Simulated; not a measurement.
# revPBE/cc-pVDZ run of C2H6Se (dimethylselenide)

Aim: the electronic atomisation energy of C2H6Se (dimethylselenide) at revPBE/cc-pVDZ, from 4 runs. 

The calculation is run with an electronic-structure code.

### Step 1. The system as given

C2H6Se: 9 atoms, total charge 0, spin state singlet. SMILES: `C[Se]C`. The shape is that of a PBE0-D4/def2-TZVP optimisation.

Bond lengths: C1–Se2 1.940 Å, Se2–C3 1.940 Å, C1–H4 1.090 Å, C1–H5 1.089 Å, C1–H6 1.090 Å, C3–H7 1.090 Å, C3–H8 1.090 Å, C3–H9 1.089 Å. Some angles: C1–Se2–C3 96.9°, Se2–C1–H4 110.4°, Se2–C1–H5 107.0°, Se2–C1–H6 110.4°, Se2–C3–H7 110.4°, Se2–C3–H8 110.4°, Se2–C3–H9 107.0°, H4–C1–H5 109.3°, H4–C1–H6 110.4°, H5–C1–H6 109.3°.

### Step 2. The energy at revPBE/cc-pVDZ

File in.yaml:

```yaml
crystal:
  periodic: [false, false, false]
  atoms:
    - {symbol: C, position_ang: [-0.594400, 0.668400, -1.138000]}
    - {symbol: Se, position_ang: [1.137100, 0.569700, -0.268200]}
    - {symbol: C, position_ang: [0.625700, -0.672800, 1.131400]}
    - {symbol: H, position_ang: [-0.892600, -0.313800, -1.503200]}
    - {symbol: H, position_ang: [-0.489400, 1.349300, -1.982000]}
    - {symbol: H, position_ang: [-1.343000, 1.060700, -0.450400]}
    - {symbol: H, position_ang: [-0.158200, -0.242200, 1.753800]}
    - {symbol: H, position_ang: [0.291600, -1.615500, 0.699100]}
    - {symbol: H, position_ang: [1.511500, -0.850200, 1.740300]}
basis:
  gaussian:
    orbitals: cc-pVDZ
hamiltonian:
  xc: {name: revPBE}
output: {orbitals: {seedname: orbitals}}
accuracy: high
```

Launch:

```sh
$ dft run in.yaml --threads 1 --pin off --max-ram 3480MiB --events-out events.jsonl --progress --plain --runs-dir runs
```

What it wrote:

```text
Warning: RAYON_NUM_THREADS=1 ignored (pool sized by the plan → 1); use --threads N
Functional definition: revPBE
  name "revPBE"
  parameter kappa = 1.245
  parameter beta = 0.06672455060314922
  exchange = pbe_x(kappa = kappa, mu = beta*pi^2/3)
  correlation = pbe_c(beta = beta)
1988 factors; integrals over basis functions are off by at most 4.8e-9 eV
mean field evaluation 1: about -67504.7946 eV, gradient 6.3e1 eV
mean field evaluation 2: about -67488.0653 eV, gradient 9.4e1 eV
mean field evaluation 4: about -67514.6254 eV, gradient 3.0e0 eV
mean field evaluation 8: about -67514.6528 eV, gradient 3.6e-2 eV
mean field evaluation 16: about -67514.6528 eV, gradient 2.7e-6 eV
mean field -67514.65284709 eV, -2481.1177290551 hartree, gradient 1.9e-8 eV, S^2 0.000000; 0 other end points of the search recorded, 0 dependent functions left out
reference -67514.65285070 eV, -2481.1177291879 hartree; 26, 26 occupied and 59, 59 virtual orbitals, 1988 factors
Total energy: -67514.65285070 eV, -2481.1177291879 hartree
```

Run time: 3.9 s. Hardware: 1 thread of Intel Xeon 6975P-C (Granite Rapids), shared host; peak memory 0.23 GiB.

### Step 3. The C atom

File in.yaml:

```yaml
basis:
  gaussian:
    orbitals: cc-pVDZ
crystal:
  periodic: [false, false, false]
  atoms:
    - {symbol: C, position_ang: [0.000000, 0.000000, 0.000000]}
magnetization:
  spin_polarized: true
  initial_magnetization: 2
hamiltonian:
  xc: {name: revPBE}
accuracy: high
```

Run the same way, it converges to -37.83850 Eh (log not shown).

### Step 4. The H atom at the same level

File molecule.yaml:

```yaml
crystal:
  periodic: [false, false, false]
  atoms:
    - {symbol: H, position_ang: [0.000000, 0.000000, 0.000000]}
basis:
  gaussian:
    orbitals: cc-pVDZ
total_charge: 0
magnetization:
  spin_polarized: true
  initial_magnetization: 1
hamiltonian:
  xc: {name: revPBE}
accuracy: high
```

Launch:

```sh
$ dft run molecule.yaml --threads 1 --pin off --max-ram 3480MiB --events-out events.jsonl --progress --plain --runs-dir runs
```

What it wrote:

```text
Warning: RAYON_NUM_THREADS=1 ignored (pool sized by the plan → 1); use --threads N
[... 6 set-up lines as earlier in the session ...]
15 factors; integrals over basis functions are off by at most 4.6e-8 eV
mean field evaluation 1: about -13.6910 eV, gradient 3.7e-1 eV
mean field evaluation 2: about -13.6908 eV, gradient 3.7e-1 eV
mean field evaluation 4: about -13.6925 eV, gradient 1.8e-5 eV
mean field evaluation 8: about -13.6925 eV, gradient 1.8e-10 eV
mean field -13.69253579 eV, -0.5031914091 hartree, gradient 1.4e-10 eV, S^2 0.750000; 0 other end points of the search recorded, 0 dependent functions left out
reference -13.69253803 eV, -0.5031914914 hartree; 1, 0 occupied and 4, 5 virtual orbitals, 15 factors
Total energy: -13.69253803 eV, -0.5031914914 hartree
```

Wall time 0.08 s (1 thread of Intel Xeon 6975P-C (Granite Rapids), shared host).

### Step 5. The Se atom

File molecule.yaml:

```yaml
basis:
  gaussian:
    orbitals: cc-pVDZ
crystal:
  periodic: [false, false, false]
  atoms:
    - {symbol: Se, position_ang: [0.000000, 0.000000, 0.000000]}
accuracy: high
magnetization:
  spin_polarized: true
  initial_magnetization: 2
hamiltonian:
  xc: {name: revPBE}
```

Run the same way, it converges to -2401.26354 Eh (log not shown).

### Step 6. Outcome

At revPBE/cc-pVDZ:

| quantity | value |
| --- | --- |
| molecule: total energy | -2481.11773 Eh |
| molecule: HOMO energy | -4.63 eV |
| molecule: LUMO energy | 0.01 eV |
| molecule: HOMO–LUMO gap | 4.63 eV |
| C atom: total energy | -37.83850 Eh |
| C atom: ⟨S²⟩ | 2.002 |
| H atom: total energy | -0.50319 Eh |
| H atom: ⟨S²⟩ | 0.750 |
| Se atom: total energy | -2401.26354 Eh |
| Se atom: ⟨S²⟩ | 2.002 |
| electronic atomisation energy | 31.512 eV |

Taking the molecule apart into free atoms costs 31.51 eV (3040 kJ/mol), before zero-point energy and without spin-orbit coupling.
